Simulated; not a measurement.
# Hf2CO2: the cost of one run

Method: DFT PBE+D3(BJ), scalar-relativistic, plane waves, PAW.

## (1) Starting point

Symmetry: P-3m1, No. 164, trigonal system. Conventional cell: a = 3.260 Å, b = 3.260 Å, c = 34.000 Å, α = 90.00°, β = 90.00°, γ = 120.00°. Hf (site symmetry 3m) is surrounded by 3 O at 2.10 Å and 3 C at 2.33 Å. Around C (site symmetry -3m) lie 6 Hf at 2.33 Å. Around O (site symmetry 3m) lie 3 Hf at 2.10 Å.

Structure file:

```cif
data_structure
_symmetry_space_group_name_H-M 'P-3m1'
_symmetry_Int_Tables_number 164
_cell_length_a 3.2604
_cell_length_b 3.2604
_cell_length_c 34.0000
_cell_angle_alpha 90.000
_cell_angle_beta 90.000
_cell_angle_gamma 120.000
_cell_volume 313.00
loop_
_atom_site_label
_atom_site_type_symbol
_atom_site_symmetry_multiplicity
_atom_site_Wyckoff_symbol
_atom_site_fract_x
_atom_site_fract_y
_atom_site_fract_z
_atom_site_occupancy
Hf1 Hf 2 d 0.33333 0.66667 0.54047 1
C1 C 1 b 0.00000 0.00000 0.50000 1
O1 O 2 d 0.66667 0.33333 0.56808 1
```

This is the layer as relaxed in an earlier run (-32835.8325 eV a cell), gap on the mesh 1.00 eV, ionisation potential 5.37 eV, electron affinity 4.37 eV.

## (2) Field of +0.10 V/Å along the normal

Along c the cell is not periodic, so the sheet has no images above or below.

input.yaml

```yaml
crystal:
  lattice:
    - [3.2603983415, 0.0, 0.0]
    - [-1.6301991707, 2.8235877902, 0.0]
    - [0.0, 0.0, 34.0]
  atoms:
    - { symbol: Hf, position: [0.3333333333, 0.6666666667, 0.540474227] }
    - { symbol: Hf, position: [0.6666666667, 0.3333333333, 0.459525773] }
    - { symbol: C, position: [0.0, 0.0, 0.5] }
    - { symbol: O, position: [0.6666666667, 0.3333333333, 0.5680802443] }
    - { symbol: O, position: [0.3333333333, 0.6666666667, 0.4319197557] }
  periodic: [true, true, false]
basis:
  ecutwfc: 420
kpoints:
  mp_grid: { grid: [9, 9, 1] }
  band_path:
    path:
      - [0, 0, 0]
      - [0.5, 0, 0]
      - [0.3333333333333, 0.3333333333333, 0]
      - [0, 0, 0]
    npoints: 8
hamiltonian:
  xc: pbe
  dispersion: d3bj
scf:
  occupations: { method: gaussian, width: 0.02 }
output:
  forces: true
  stress: true
  eigenvalues: true
  write_density: true
  write_potential: true
  elf: true
  volumetric_format: npy
efield:
  axis: 3
  amplitude: 0.1
```

Run with:

```bash
dft run input.yaml --threads 1 --pin off --max-ram 3072MiB --backend cpu --events-out ev --progress --plain --runs-dir out
```

What time and memory should one allow on 1 thread of an x86-64 CPU, shared host?

About 37 s, with a peak of 0.62 GiB.
